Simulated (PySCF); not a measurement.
# Ways to converge the SCF of GaSe, part 2 of 2

PySCF 2.14.0; each run moves one setting of the base script, with the edits that it forces. Earlier steps stand in the parts before.

## 4. Damping 0.5

Edit 2 changes damping: none → 0.5.

input.py reads:

```python
from pyscf import gto, scf
from pyscf.geomopt.geometric_solver import optimize

mol = gto.M(
    atom='Ga 0 0 0; Se 0 0 2.436',
    basis='sto-3g',
    charge=0,
    spin=1,
    symmetry=True,
    verbose=4,
)
mf = scf.UHF(mol)
mf = mf.density_fit(auxbasis='def2-universal-jkfit')
mf.damp = 0.5
mf.diis_start_cycle = 8
mf = mf.newton()
mf.kernel()
mol_eq = optimize(mf, maxsteps=30)
print('optimised geometry (angstrom)')
print(mol_eq.tostring('raw'))
print('orbital energies (hartree):', [e[max(0, n-3):n+3].round(4) for e, n in zip(mf.mo_energy, mol.nelec)])
```

Command:

```sh
$ OMP_NUM_THREADS=1 python input.py
```

Standard output:

```text
[lines on the frontier levels of each cycle are left out]
PySCF version 2.14.0

[INPUT] verbose = 4
[INPUT] num. atoms = 2
[INPUT] num. electrons = 65
[INPUT] charge = 0
[INPUT] spin (= nelec alpha-beta = 2S) = 1
[INPUT] symmetry True subgroup None
[INPUT] Mole.unit = angstrom
[INPUT] Symbol           X                Y                Z      unit          X                Y                Z       unit  Magmom
[INPUT]  1 Ga     0.000000000000   0.000000000000   0.000000000000 AA    0.000000000000   0.000000000000   0.000000000000 Bohr   0.0
[INPUT]  2 Se     0.000000000000   0.000000000000   2.436000000000 AA    0.000000000000   0.000000000000   4.603372839440 Bohr   0.0

nuclear repulsion = 228.962553493301
point group symmetry = Coov
symmetry origin: [0.        0.        2.4079181]
symmetry axis x: [1. 0. 0.]
symmetry axis y: [0. 1. 0.]
symmetry axis z: [0. 0. 1.]
num. orbitals of irrep A1 = 16
num. orbitals of irrep E1x = 8
num. orbitals of irrep E1y = 8
num. orbitals of irrep E2x = 2
num. orbitals of irrep E2y = 2
number of shells = 16
number of NR pGTOs = 108
number of NR cGTOs = 36
basis = sto-3g
ecp = {}
Freeze 0 electrons in irreps []
    65 free electrons in irreps A1 E1x E1y E2x E2y

******** <class 'pyscf.soscf.newton_ah.SecondOrderDFSymAdaptedUHF'> ********
method = SecondOrderDFSymAdaptedUHF
initial guess = minao
damping factor = 0.5
level_shift factor = 0
DIIS = <class 'pyscf.scf.diis.CDIIS'>
diis_start_cycle = 8
diis_space = 8
diis_damp = 0
SCF conv_tol = 1e-09
SCF conv_tol_grad = None
SCF max_cycles = 50
direct_scf = False
number electrons alpha = 33  beta = 32
******** <class 'pyscf.df.df_jk.DFSymAdaptedUHF'> Newton solver flags ********
SCF tol = 1e-09
conv_tol_grad = None
max. SCF cycles = 50
direct_scf = False
max_cycle_inner = 12
max_stepsize = 0.05
ah_start_tol = 1e+09
ah_level_shift = 0
ah_conv_tol = 1e-12
ah_lindep = 1e-14
ah_start_cycle = 1
ah_max_cycle = 40
ah_grad_trust_region = 2.5
kf_interval = 4
kf_trust_region = 5
canonicalization = True
Set conv_tol_grad to 3.16228e-05
******** <class 'pyscf.df.df.DF'> ********
auxbasis = def2-universal-jkfit

Initial guess E= -4274.20783302051  |g|= 0.318585
macro= 0  E= -4274.41305823835  delta_E= -0.205225  |g|= 0.199815  3 KF 18 JK
macro= 1  E= -4274.53470846058  delta_E= -0.12165  |g|= 0.110712  3 KF 19 JK
macro= 2  E= -4274.56194717535  delta_E= -0.0272387  |g|= 0.0961851  3 KF 20 JK
macro= 3  E= -4274.56607341622  delta_E= -0.00412624  |g|= 0.0282888  2 KF 7 JK
macro= 4  E= -4274.5678829863  delta_E= -0.00180957  |g|= 0.00255278  3 KF 9 JK
macro= 5  E= -4274.56788428423  delta_E= -1.29793e-06  |g|= 2.57794e-05  2 KF 8 JK
macro= 6  E= -4274.56788428424  delta_E= -2.72848e-12  |g|= 6.05726e-06  1 KF 2 JK
Canonicalize SCF orbitals
macro X = 7  E=-4274.56788428424  |g|= 6.05726e-06  total 18 KF 91 JK
converged SCF energy = -4274.56788428424  <S^2> = 1.78573  2S+1 = 2.8535802
Create scanner for <class 'pyscf.df.grad.uhf.Gradients'>
Create scanner for <class 'pyscf.soscf.newton_ah.SecondOrderDFSymAdaptedUHF'>
input.py

Current date and time:

#|     Arguments passed to driver run_optimizer():      |#
logIni                    <dir>
maxiter                   30
----------------------------------------------------------
Custom engine selected.
Bonds will be generated from interatomic distances less than 1.20 times sum of covalent radii
6 internal coordinates being used (instead of 6 Cartesians)
Internal coordinate system (atoms numbered from 1):
Distance 1-2
Translation-X 1-2
Translation-Y 1-2
Translation-Z 1-2
Rotation-A 1-2
Rotation-B 1-2
Rotation-C 1-2
> ===== Optimization Info: ====
> Job type: Energy minimization
> Maximum number of optimization cycles: 30
> Initial / maximum trust radius (Angstrom): 0.100 / 0.300
> Convergence Criteria:
> Will converge when all 5 criteria are reached:
>  |Delta-E| < 1.00e-06
>  RMS-Grad  < 3.00e-04
>  Max-Grad  < 4.50e-04
>  RMS-Disp  < 1.20e-03
>  Max-Disp  < 1.80e-03
> === End Optimization Info ===

Geometry optimization cycle 1
Cartesian coordinates (Angstrom)
 Atom        New coordinates             dX        dY        dZ
  Ga   0.000000   0.000000   0.000000    0.000000  0.000000  0.000000
  Se   0.000000   0.000000   2.436000    0.000000  0.000000  0.000000

WARN: Mole.unit (angstrom) is changed to Bohr

New geometry
   1 Ga     0.000000000000   0.000000000000   0.000000000000 AA    0.000000000000   0.000000000000   0.000000000000 Bohr
   2 Se     0.000000000000   0.000000000000   2.436000000000 AA    0.000000000000   0.000000000000   4.603372839440 Bohr
Freeze 0 electrons in irreps []
    65 free electrons in irreps A1 E1x E1y E2x E2y

******** <class 'pyscf.scf.hf.SecondOrderDFSymAdaptedUHF_Scanner'> ********
method = SecondOrderDFSymAdaptedUHF_Scanner
initial guess = minao
damping factor = 0.5
level_shift factor = 0
DIIS = <class 'pyscf.scf.diis.CDIIS'>
diis_start_cycle = 8
diis_space = 8
diis_damp = 0
SCF conv_tol = 1e-09
SCF conv_tol_grad = None
SCF max_cycles = 50
direct_scf = False
number electrons alpha = 33  beta = 32
******** <class 'pyscf.df.df_jk.DFSymAdaptedUHF'> Newton solver flags ********
SCF tol = 1e-09
conv_tol_grad = None
max. SCF cycles = 50
direct_scf = False
max_cycle_inner = 12
max_stepsize = 0.05
ah_start_tol = 1e+09
ah_level_shift = 0
ah_conv_tol = 1e-12
ah_lindep = 1e-14
ah_start_cycle = 1
ah_max_cycle = 40
ah_grad_trust_region = 2.5
kf_interval = 4
kf_trust_region = 5
canonicalization = True
Set conv_tol_grad to 3.16228e-05
******** <class 'pyscf.df.df.DF'> ********
auxbasis = def2-universal-jkfit
Initial guess E= -4274.56788428425  |g|= 1.07472e-06
macro= 0  E= -4274.56788428425  delta_E= -1.81899e-12  |g|= 1.07472e-06  1 KF 2 JK
Canonicalize SCF orbitals
macro X = 1  E=-4274.56788428425  |g|= 1.07472e-06  total 2 KF 4 JK
converged SCF energy = -4274.56788428425  <S^2> = 1.78573  2S+1 = 2.8535802

******** <class 'pyscf.grad.rhf.Gradients_Scanner'> for <class 'pyscf.scf.hf.SecondOrderDFSymAdaptedUHF_Scanner'> ********
unit = Eh/Bohr
--------------- SecondOrderDFSymAdaptedUHF_Scanner gradients ---------------
         x                y                z
0 Ga     0.0000000000     0.0000000000    -0.0704979419
1 Se     0.0000000000     0.0000000000     0.0704979419
----------------------------------------------
cycle 1: E = -4274.56788428  dE = -4274.57  norm(grad) = 0.0996991
Step    0 : Gradient = 7.050e-02/7.050e-02 (rms/max) Energy = -4274.5678842843
Hessian Eigenvalues: 5.00000e-02 5.00000e-02 5.00000e-02 ... 5.00000e-02 5.00000e-02 1.06396e-01

Geometry optimization cycle 2
Cartesian coordinates (Angstrom)
 Atom        New coordinates             dX        dY        dZ
  Ga   0.000000   0.000000   0.100000    0.000000  0.000000  0.100000
[... 198 lines left out ...]
   2 Se     0.000000000000   0.000000000000   2.282356963781 AA    0.000000000000   0.000000000000   4.313029580040 Bohr
Freeze 0 electrons in irreps []
    65 free electrons in irreps A1 E1x E1y E2x E2y

******** <class 'pyscf.scf.hf.SecondOrderDFSymAdaptedUHF_Scanner'> ********
method = SecondOrderDFSymAdaptedUHF_Scanner
initial guess = minao
damping factor = 0.5
level_shift factor = 0
DIIS = <class 'pyscf.scf.diis.CDIIS'>
diis_start_cycle = 8
diis_space = 8
diis_damp = 0
SCF conv_tol = 1e-09
SCF conv_tol_grad = None
SCF max_cycles = 50
direct_scf = False
number electrons alpha = 33  beta = 32
******** <class 'pyscf.df.df_jk.DFSymAdaptedUHF'> Newton solver flags ********
SCF tol = 1e-09
conv_tol_grad = None
max. SCF cycles = 50
direct_scf = False
max_cycle_inner = 12
max_stepsize = 0.05
ah_start_tol = 1e+09
ah_level_shift = 0
ah_conv_tol = 1e-12
ah_lindep = 1e-14
ah_start_cycle = 1
ah_max_cycle = 40
ah_grad_trust_region = 2.5
kf_interval = 4
kf_trust_region = 5
canonicalization = True
Set conv_tol_grad to 3.16228e-05
******** <class 'pyscf.df.df.DF'> ********
auxbasis = def2-universal-jkfit
Initial guess E= -4274.59379773142  |g|= 0.00126786
macro= 0  E= -4274.59380829523  delta_E= -1.05638e-05  |g|= 8.39449e-05  2 KF 11 JK
macro= 1  E= -4274.59380829524  delta_E= -1.27329e-11  |g|= 1.22638e-05  1 KF 2 JK
Canonicalize SCF orbitals
macro X = 2  E=-4274.59380829524  |g|= 1.22638e-05  total 4 KF 16 JK
converged SCF energy = -4274.59380829524  <S^2> = 0.97435346  2S+1 = 2.2130101

******** <class 'pyscf.grad.rhf.Gradients_Scanner'> for <class 'pyscf.scf.hf.SecondOrderDFSymAdaptedUHF_Scanner'> ********
unit = Eh/Bohr
--------------- SecondOrderDFSymAdaptedUHF_Scanner gradients ---------------
         x                y                z
0 Ga     0.0000000000     0.0000000000     0.0016948952
1 Se     0.0000000000     0.0000000000    -0.0016948952
----------------------------------------------
cycle 5: E = -4274.5938083  dE = -5.89648e-05  norm(grad) = 0.00239694
Step    4 : Displace = 4.225e-03/4.225e-03 (rms/max) Trust = 8.184e-02 (+) Grad = 1.695e-03/1.695e-03 (rms/max) E (change) = -4274.5938082952 (-5.896e-05) Quality = 1.295
Hessian Eigenvalues: 5.00000e-02 5.00000e-02 5.00000e-02 ... 5.00000e-02 5.00000e-02 2.50953e-01

Geometry optimization cycle 6
Cartesian coordinates (Angstrom)
 Atom        New coordinates             dX        dY        dZ
  Ga   0.000000   0.000000   0.151856    0.000000  0.000000 -0.001787
  Se   0.000000   0.000000   2.284144    0.000000  0.000000  0.001787
New geometry
   1 Ga     0.000000000000   0.000000000000   0.151856051059 AA    0.000000000000   0.000000000000   0.286966346859 Bohr
   2 Se     0.000000000000   0.000000000000   2.284143948945 AA    0.000000000000   0.000000000000   4.316406492589 Bohr
Freeze 0 electrons in irreps []
    65 free electrons in irreps A1 E1x E1y E2x E2y

******** <class 'pyscf.scf.hf.SecondOrderDFSymAdaptedUHF_Scanner'> ********
method = SecondOrderDFSymAdaptedUHF_Scanner
initial guess = minao
damping factor = 0.5
level_shift factor = 0
DIIS = <class 'pyscf.scf.diis.CDIIS'>
diis_start_cycle = 8
diis_space = 8
diis_damp = 0
SCF conv_tol = 1e-09
SCF conv_tol_grad = None
SCF max_cycles = 50
direct_scf = False
number electrons alpha = 33  beta = 32
******** <class 'pyscf.df.df_jk.DFSymAdaptedUHF'> Newton solver flags ********
SCF tol = 1e-09
conv_tol_grad = None
max. SCF cycles = 50
direct_scf = False
max_cycle_inner = 12
max_stepsize = 0.05
ah_start_tol = 1e+09
ah_level_shift = 0
ah_conv_tol = 1e-12
ah_lindep = 1e-14
ah_start_cycle = 1
ah_max_cycle = 40
ah_grad_trust_region = 2.5
kf_interval = 4
kf_trust_region = 5
canonicalization = True
Set conv_tol_grad to 3.16228e-05
******** <class 'pyscf.df.df.DF'> ********
auxbasis = def2-universal-jkfit
Initial guess E= -4274.59381233504  |g|= 0.000532116
macro= 0  E= -4274.59381427009  delta_E= -1.93505e-06  |g|= 2.72824e-05  2 KF 10 JK
macro= 1  E= -4274.59381427009  delta_E= -4.54747e-12  |g|= 3.06754e-06  1 KF 2 JK
Canonicalize SCF orbitals
macro X = 2  E=-4274.59381427009  |g|= 3.06754e-06  total 4 KF 15 JK
converged SCF energy = -4274.59381427009  <S^2> = 0.98419911  2S+1 = 2.2218903

******** <class 'pyscf.grad.rhf.Gradients_Scanner'> for <class 'pyscf.scf.hf.SecondOrderDFSymAdaptedUHF_Scanner'> ********
unit = Eh/Bohr
--------------- SecondOrderDFSymAdaptedUHF_Scanner gradients ---------------
         x                y                z
0 Ga     0.0000000000     0.0000000000     0.0000651367
1 Se     0.0000000000     0.0000000000    -0.0000651367
----------------------------------------------
cycle 6: E = -4274.59381427  dE = -5.97485e-06  norm(grad) = 9.21171e-05
Step    5 : Displace = 1.787e-03/1.787e-03 (rms/max) Trust = 1.157e-01 (+) Grad = 6.514e-05/6.514e-05 (rms/max) E (change) = -4274.5938142701 (-5.975e-06) Quality = 1.044
Hessian Eigenvalues: 5.00000e-02 5.00000e-02 5.00000e-02 ... 5.00000e-02 5.00000e-02 2.41309e-01

Geometry optimization cycle 7
Cartesian coordinates (Angstrom)
 Atom        New coordinates             dX        dY        dZ
  Ga   0.000000   0.000000   0.151785    0.000000  0.000000 -0.000071
  Se   0.000000   0.000000   2.284215    0.000000  0.000000  0.000071
New geometry
   1 Ga     0.000000000000   0.000000000000   0.151784630520 AA    0.000000000000   0.000000000000   0.286831381601 Bohr
   2 Se     0.000000000000   0.000000000000   2.284215369485 AA    0.000000000000   0.000000000000   4.316541457850 Bohr
Freeze 0 electrons in irreps []
    65 free electrons in irreps A1 E1x E1y E2x E2y

******** <class 'pyscf.scf.hf.SecondOrderDFSymAdaptedUHF_Scanner'> ********
method = SecondOrderDFSymAdaptedUHF_Scanner
initial guess = minao
damping factor = 0.5
level_shift factor = 0
DIIS = <class 'pyscf.scf.diis.CDIIS'>
diis_start_cycle = 8
diis_space = 8
diis_damp = 0
SCF conv_tol = 1e-09
SCF conv_tol_grad = None
SCF max_cycles = 50
direct_scf = False
number electrons alpha = 33  beta = 32
******** <class 'pyscf.df.df_jk.DFSymAdaptedUHF'> Newton solver flags ********
SCF tol = 1e-09
conv_tol_grad = None
max. SCF cycles = 50
direct_scf = False
max_cycle_inner = 12
max_stepsize = 0.05
ah_start_tol = 1e+09
ah_level_shift = 0
ah_conv_tol = 1e-12
ah_lindep = 1e-14
ah_start_cycle = 1
ah_max_cycle = 40
ah_grad_trust_region = 2.5
kf_interval = 4
kf_trust_region = 5
canonicalization = True
Set conv_tol_grad to 3.16228e-05
******** <class 'pyscf.df.df.DF'> ********
auxbasis = def2-universal-jkfit
Initial guess E= -4274.59381427598  |g|= 2.1172e-05
macro= 0  E= -4274.59381427892  delta_E= -2.93312e-09  |g|= 2.1172e-05  1 KF 6 JK
macro= 1  E= -4274.59381427892  delta_E= -9.09495e-13  |g|= 1.03838e-05  1 KF 2 JK
Canonicalize SCF orbitals
macro X = 2  E=-4274.59381427892  |g|= 1.03838e-05  total 3 KF 11 JK
converged SCF energy = -4274.59381427892  <S^2> = 0.98457564  2S+1 = 2.2222292

******** <class 'pyscf.grad.rhf.Gradients_Scanner'> for <class 'pyscf.scf.hf.SecondOrderDFSymAdaptedUHF_Scanner'> ********
unit = Eh/Bohr
--------------- SecondOrderDFSymAdaptedUHF_Scanner gradients ---------------
         x                y                z
0 Ga     0.0000000000     0.0000000000     0.0000000366
1 Se     0.0000000000     0.0000000000    -0.0000000366
----------------------------------------------
cycle 7: E = -4274.59381428  dE = -8.82483e-09  norm(grad) = 5.17409e-08
Step    6 : Displace = 7.142e-05/7.142e-05 (rms/max) Trust = 1.637e-01 (+) Grad = 3.659e-08/3.659e-08 (rms/max) E (change) = -4274.5938142789 (-8.825e-09) Quality = 1.004
Hessian Eigenvalues: 5.00000e-02 5.00000e-02 5.00000e-02 ... 5.00000e-02 5.00000e-02 2.41309e-01
Converged! =D

    #| If this code has benefited your research, please support us by citing: |#
    #| Wang, L.-P.; Song, C.C. (2016) "Geometry optimization made simple with |#
    #| translation and rotation coordinates", J. Chem, Phys. 144, 214108.     |#
    #|                                     |#
optimised geometry (angstrom)
Ga          0.00000000        0.00000000        0.15178463
Se          0.00000000        0.00000000        2.28421537
orbital energies (hartree): [array([-0.2882, -0.231 , -0.231 ,  0.081 ,  0.081 ,  0.2717]), array([-0.3678, -0.3678, -0.2691,  0.1579,  0.1579,  0.279 ])]
```

Run time: 14 s. Hardware: 1 thread of Arm Neoverse V2, shared host.

Result: at the starting geometry E(SCF) = -4274.567884 Eh (no change), 7 macro-iterations, ⟨S²⟩ = 1.786, optimised bond 2.132 Å in 7 steps; the optimisation lowers the energy by 0.706 eV.

Relaxation path: (the energy doesn't fall at every step)

| step | energy from step 1 (hartree) |
| --- | --- |
| 1 | 0.000000 |
| 2 | -0.021946 |
| 3 | -0.017000 |
| 4 | -0.025865 |
| 5 | -0.025924 |
| 6 | -0.025930 |
| 7 | -0.025930 |

The bond:

```
   bond  before (Å)  after (Å)  change (Å)
Ga1–Se2       2.436      2.132      -0.304
```

## 5. All runs together

What follows sums up all 2 parts.

| run | E(SCF) (hartree) | from base (eV) | cycles | gap, α spin (eV) | after the SCF |
| --- | --- | --- | --- | --- | --- |
| base | -4274.567884 | 0 | 7 macro | 8.49 | bond 2.132 Å, -0.706 eV |
| damping 0.8 | -4274.567884 | 0.0000 | 7 macro | 8.49 | bond 2.132 Å, -0.706 eV |
| damping 0.5 | -4274.567884 | 0.0000 | 7 macro | 8.49 | bond 2.132 Å, -0.706 eV |

SCF columns refer to the geometry typed in the script.

Wall time on 1 thread of Arm Neoverse V2, shared host, start-up included: base 13 s; damping 0.8 13 s; damping 0.5 14 s.

Distance from each run's final energy (log10 hartree) by cycle:

```
        run  cycle 1  cycle 2  cycle 3  cycle 5  cycle 8  cycle 12
       base     -0.8     -1.5     -2.2     -5.9     done      done
damping 0.8     -0.8     -1.5     -2.2     -5.9     done      done
damping 0.5     -0.8     -1.5     -2.2     -5.9     done      done
```

What this shows: No change of the SCF energy comes from damping 0.8 or damping 0.5. The cycles with damping 0.8 or damping 0.5 repeat those of the base digit for digit, so the setting never acted.
